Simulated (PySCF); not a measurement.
# isobutyryl bromide (C4H7BrO): NMR shifts and electronic excitations

Aim: predict the NMR shifts and electronic excitations of isobutyryl bromide (C4H7BrO) (`CC(C)C(=O)Br`).

Programs: PySCF 2.14.0, with density-fitted response routines of our own. Each step states its level of theory. These are calculated values for one molecule in the gas phase, unless marked as measured. Atoms are numbered from 0 throughout.

**1. The molecule as given**

13 atoms, charge 0, multiplicity 1; geometry from: GFN2-xTB, normal-mode sample at 600 K. It lies 1.53 eV above the xTB minimum.

Bonds of the start (Å): C0–C1 1.55, C1–C2 1.51, C1–C3 1.59, C3–O4 1.22, C3–Br5 1.75, C0–H6 1.19, C0–H7 1.13, C0–H8 1.24, C1–H9 1.01, C2–H10 1.07, C2–H11 1.09, C2–H12 1.19.

**2. NMR shieldings: PBE0/pcSseg-1**

The job: settings as JSON, then the geometry in Å.

```
{"job": {"kind": "nmr", "xc": "PBE0", "basis": "pcSseg-1"}, "charge": 0, "multiplicity": 1}
C     -1.011666    -0.796430     0.098338
C      0.057375     0.145859    -0.507934
C     -0.119577     1.474990     0.187471
C      1.390019    -0.661982    -0.187301
O      2.087896    -0.887418    -1.159881
Br     1.783205    -1.236024     1.423339
H     -2.057584    -0.479888    -0.376896
H     -0.992614    -0.678244     1.224972
H     -0.852974    -2.021135    -0.030098
H      0.049412     0.260660    -1.506916
H     -1.068692     1.853153    -0.143655
H      0.629681     2.199650    -0.117692
H     -0.033588     1.525407     1.377648
```

Method: GIAO PBE0/pcSseg-1 NMR shielding, non-relativistic, gas phase.

Started as:

```console
> OMP_NUM_THREADS=1 python probes_run.py task.json out
```

One launch serves the whole session: the jobs run in the order shown.

What it wrote:

```text
coarse grid: 50536 points
cycle   1  E = -2804.9445349506  dE = -4.777e-01  |g| = 1.090e+00  |ddm| = 3.244e+00
cycle   2  E = -2804.1993255234  dE =  7.452e-01  |g| = 2.138e+00  |ddm| = 2.954e+00
cycle   3  E = -2805.0772346734  dE = -8.779e-01  |g| = 3.460e-01  |ddm| = 2.647e+00
cycle   4  E = -2805.0984636676  dE = -2.123e-02  |g| = 1.180e-01  |ddm| = 3.733e-01
cycle   5  E = -2805.1012317275  dE = -2.768e-03  |g| = 3.392e-02  |ddm| = 1.212e-01
cycle   6  E = -2805.1015209734  dE = -2.892e-04  |g| = 6.844e-03  |ddm| = 3.478e-02
cycle   7  E = -2805.1015296666  dE = -8.693e-06  |g| = 2.094e-03  |ddm| = 7.019e-03
final grid: 106720 points
cycle   8  E = -2805.1015100510  dE =  1.386e-06  |g| = 3.511e-03  |ddm| = 5.740e-03
cycle   9  E = -2805.1015030999  dE =  6.951e-06  |g| = 7.049e-03  |ddm| = 8.279e-03
cycle  10  E = -2805.1015123771  dE = -9.277e-06  |g| = 7.003e-04  |ddm| = 5.797e-03
cycle  11  E = -2805.1015124795  dE = -1.024e-07  |g| = 4.046e-05  |ddm| = 5.127e-04
cycle  12  E = -2805.1015124798  dE = -2.960e-10  |g| = 1.412e-05  |ddm| = 4.926e-05
converged SCF energy = -2805.1015124798

GIAO shielding tensors (ppm)
atom      isotropic    diamagn.    paramagn.     s11        s22        s33       span
  0 C      140.707     248.334    -107.628    121.966    140.896    159.258     37.291
  1 C      128.455     248.690    -120.235    103.315    112.152    169.898     66.583
  2 C      161.685     245.542     -83.857    140.062    162.261    182.732     42.671
  3 C      -22.221     248.627    -270.848   -126.609      0.853     59.093    185.703
  4 O     -381.646     395.985    -777.631   -926.916   -458.784    240.761   1167.677
  5 Br    1950.876    3122.528   -1171.652   1216.293   1979.417   2656.917   1440.624
  6 H       27.550      26.988       0.562     23.941     25.161     33.547      9.606
  7 H       28.577      28.864      -0.287     26.617     28.795     30.319      3.702
  8 H       26.970      26.113       0.857     22.925     25.703     32.281      9.355
  9 H       30.555      34.695      -4.139     27.874     29.321     34.471      6.597
 10 H       30.661      29.604       1.057     26.636     28.115     37.232     10.596
 11 H       30.213      29.098       1.115     25.974     27.243     37.422     11.447
 12 H       28.103      26.594       1.510     24.473     27.704     32.133      7.660
```

It took 53 s on 1 thread, shared host.

Shifts follow as δ = σ(reference) − σ, with reference shieldings (ppm) from runs at the same level and on the same kind of geometry: ¹H TMS 31.72, ¹³C TMS 186.9, ¹⁷O H2O 336.1, ⁷⁹Br HBr 2622. The references are single molecules in the gas phase, so shifts against H2O, NH3 or PH3 are not on the usual liquid scales. Each atom is listed at this fixed geometry, with no averaging over motion; a spectrum would average atoms that exchange fast.

```
atoms                            environment  σ (ppm)  δ (ppm)
   C3                        carbonyl carbon    -22.2    209.1
   C1                 sp3 CH α to a carbonyl    128.5     58.5
   C0                          methyl carbon    140.7     46.2
   C2                          methyl carbon    161.7     25.2
   H8            hydrogen on a methyl carbon    26.97     4.75
   H6            hydrogen on a methyl carbon    27.55     4.17
  H12            hydrogen on a methyl carbon    28.10     3.61
   H7            hydrogen on a methyl carbon    28.58     3.14
  H11            hydrogen on a methyl carbon    30.21     1.50
   H9  hydrogen on an sp3 CH α to a carbonyl    30.56     1.16
  H10            hydrogen on a methyl carbon    30.66     1.06
   O4                        carbonyl oxygen   -381.6    717.7
  Br5                    bromine bonded to C     1951      671
```

Charges from the same density, by scheme (e):

```
atoms  Mulliken    IAO  Hirshfeld  ESP fit
   C0     -0.35  -0.36      -0.11    -0.63
   C1     -0.24  -0.15      -0.03     0.48
   C2     -0.24  -0.40      -0.11    -0.58
   C3      0.23   0.23       0.14     0.24
   O4     -0.33  -0.39      -0.23    -0.40
  Br5     -0.01   0.10       0.07     0.01
```

Mayer bond orders: C0–C1 0.97, C1–C2 1.02, C1–C3 0.92, C3–O4 2.00, C3–Br5 1.02.

**3. Ultraviolet spectrum: CAM-B3LYP/def2-SVPD**

Same as in step 2 but for these lines:

```diff
@@ -1,2 +1,2 @@
-{"job": {"kind": "nmr", "xc": "PBE0", "basis": "pcSseg-1"}, "charge": 0, "multiplicity": 1}
+{"job": {"kind": "uv", "xc": "CAM-B3LYP", "basis": "def2-SVPD", "nstates": 5, "ntriplets": 2}, "charge": 0, "multiplicity": 1}
 C     -1.011666    -0.796430     0.098338
```

With the program's defaults for keys left out, this is: TDDFT CAM-B3LYP/def2-SVPD, vertical, gas phase, core orbitals frozen in the response.

What it wrote:

```text
coarse grid: 50536 points
cycle   1  E = -2805.3482220661  dE = -2.590e-01  |g| = 8.706e-01  |ddm| = 5.216e+00
cycle   2  E = -2804.9631678583  dE =  3.851e-01  |g| = 1.697e+00  |ddm| = 2.737e+00
cycle   3  E = -2805.5077745890  dE = -5.446e-01  |g| = 8.158e-02  |ddm| = 1.843e+00
cycle   4  E = -2805.5088871445  dE = -1.113e-03  |g| = 5.918e-02  |ddm| = 2.113e-01
cycle   5  E = -2805.5097330442  dE = -8.459e-04  |g| = 1.035e-02  |ddm| = 9.536e-02
cycle   6  E = -2805.5097622714  dE = -2.923e-05  |g| = 3.193e-03  |ddm| = 2.546e-02
cycle   7  E = -2805.5097658930  dE = -3.622e-06  |g| = 1.288e-03  |ddm| = 9.508e-03
final grid: 106720 points
cycle   8  E = -2805.5097261896  dE = -1.889e-07  |g| = 1.381e-03  |ddm| = 7.431e-03
cycle   9  E = -2805.5097259317  dE =  2.580e-07  |g| = 1.874e-03  |ddm| = 4.653e-03
cycle  10  E = -2805.5097266736  dE = -7.419e-07  |g| = 2.720e-04  |ddm| = 2.543e-03
cycle  11  E = -2805.5097266900  dE = -1.642e-08  |g| = 6.862e-05  |ddm| = 3.124e-04
cycle  12  E = -2805.5097266923  dE = -2.252e-09  |g| = 2.417e-05  |ddm| = 2.533e-04
cycle  13  E = -2805.5097266925  dE = -1.901e-10  |g| = 3.040e-06  |ddm| = 6.033e-05
converged SCF energy = -2805.5097266925

Static polarisability (au): isotropic 73.958, principal 65.840 73.289 82.745

Singlet excitations
state   eV       nm        f      main configurations
  1   4.3918    282.3   0.00078   H->L 0.96
  2   6.2572    198.1   0.00068   H-1->L 0.96
  3   6.7716    183.1   0.01596   H-2->L 0.65, H->L+1 0.17
  4   7.4851    165.6   0.09559   H->L+1 0.56, H->L+2 0.17, H-2->L 0.08
  5   7.6177    162.8   0.06632   H->L+2 0.31, H-1->L+1 0.26, H-2->L 0.09

Triplet excitations (Tamm-Dancoff, eV): 3.8498 5.2673
```

Wall time 82 s (1 thread, shared host).

The orbitals next to the gap, with their largest atomic shares:

```
orbital      eV                       atoms
 HOMO−3  -11.17   C0 27 %, C2 23 %, H8 13 %
 HOMO−2  -10.29  Br5 66 %, O4 19 %, C3 12 %
 HOMO−1  -10.21    Br5 74 %, C3 9 %, O4 5 %
   HOMO   -9.10  O4 55 %, Br5 12 %, C1 11 %
   LUMO    0.05  C3 39 %, O4 31 %, Br5 19 %
 LUMO+1    0.89    Br5 60 %, C3 8 %, C2 6 %
 LUMO+2    1.32   Br5 37 %, C2 12 %, C0 9 %
```

With each of the 5 states as a Gaussian band of 0.4 eV half-width at 1/e, the curve within the window shown has maxima at 165 nm (ε 6,400) L/(mol cm). Beyond the last state computed it falls off for lack of states. The curve at chosen wavelengths:

| nm | ε (L/mol/cm) |
| --- | --- |
| 157 | 2732 |
| 164 | 6334 |
| 171 | 4271 |
| 177 | 1736 |
| 184 | 812 |
| 191 | 444 |
| 198 | 166 |
| 205 | 49 |
| 211 | 17 |
| 218 | 4 |
| 225 | 1 |
| 232 | 0 |
| 239 | 1 |
| 245 | 2 |
| 252 | 5 |
| 259 | 11 |
| 266 | 20 |
| 273 | 27 |
| 279 | 31 |
| 286 | 31 |
| 293 | 27 |
| 300 | 21 |
| 307 | 15 |
| 313 | 10 |
| 320 | 6 |
| 327 | 3 |

Ground-state properties from the same run:

```
           property  computed
  dipole moment (D)      2.84
polarisability (Å³)     10.96
 HOMO–LUMO gap (eV)      9.16
      −ε(HOMO) (eV)      9.10
```

**4. Results**

| quantity | value |
| --- | --- |
| ¹³C shifts against TMS (PBE0/pcSseg-1) | 209.1, 58.5, 46.2, 25.2 ppm |
| ¹H shifts against TMS (PBE0/pcSseg-1) | 4.75, 4.17, 3.61, 3.14, 1.50, 1.16, 1.06 ppm |
| ¹⁷O shifts against H2O (PBE0/pcSseg-1) | 717.7 ppm |
| ⁷⁹Br shifts against HBr (PBE0/pcSseg-1) | 671 ppm |
| lowest singlet (CAM-B3LYP/def2-SVPD) | 4.39 eV (282 nm), f = 0.001 |
| brightest single state of those computed | state 4, 7.49 eV, f = 0.096 |
| lowest triplet | 3.85 eV |

**Reading.** C3 stands next to heavy halogen, whose spin-orbit shielding this run leaves out, so the computed shift lies too far downfield, most of all for carbon beside Br or I. Shifts at one fixed geometry are not the observed spectrum, which averages over the motion. At PBE0/pcSseg-1: Shielding is most anisotropic at Br5 (span 1441 ppm, paramagnetic term -1172 ppm). The lowest singlet, at 4.39 eV, is HOMO→LUMO 0.96 and is dark; of the 5 states computed, the strongest absorption comes from state 4 at 7.49 eV. The lowest triplet lies 0.54 eV below the lowest singlet (triplets in Tamm-Dancoff, singlets in full TDDFT). Spin-orbit coupling is left out, which matters for shieldings and couplings at and beside the heavy atoms.
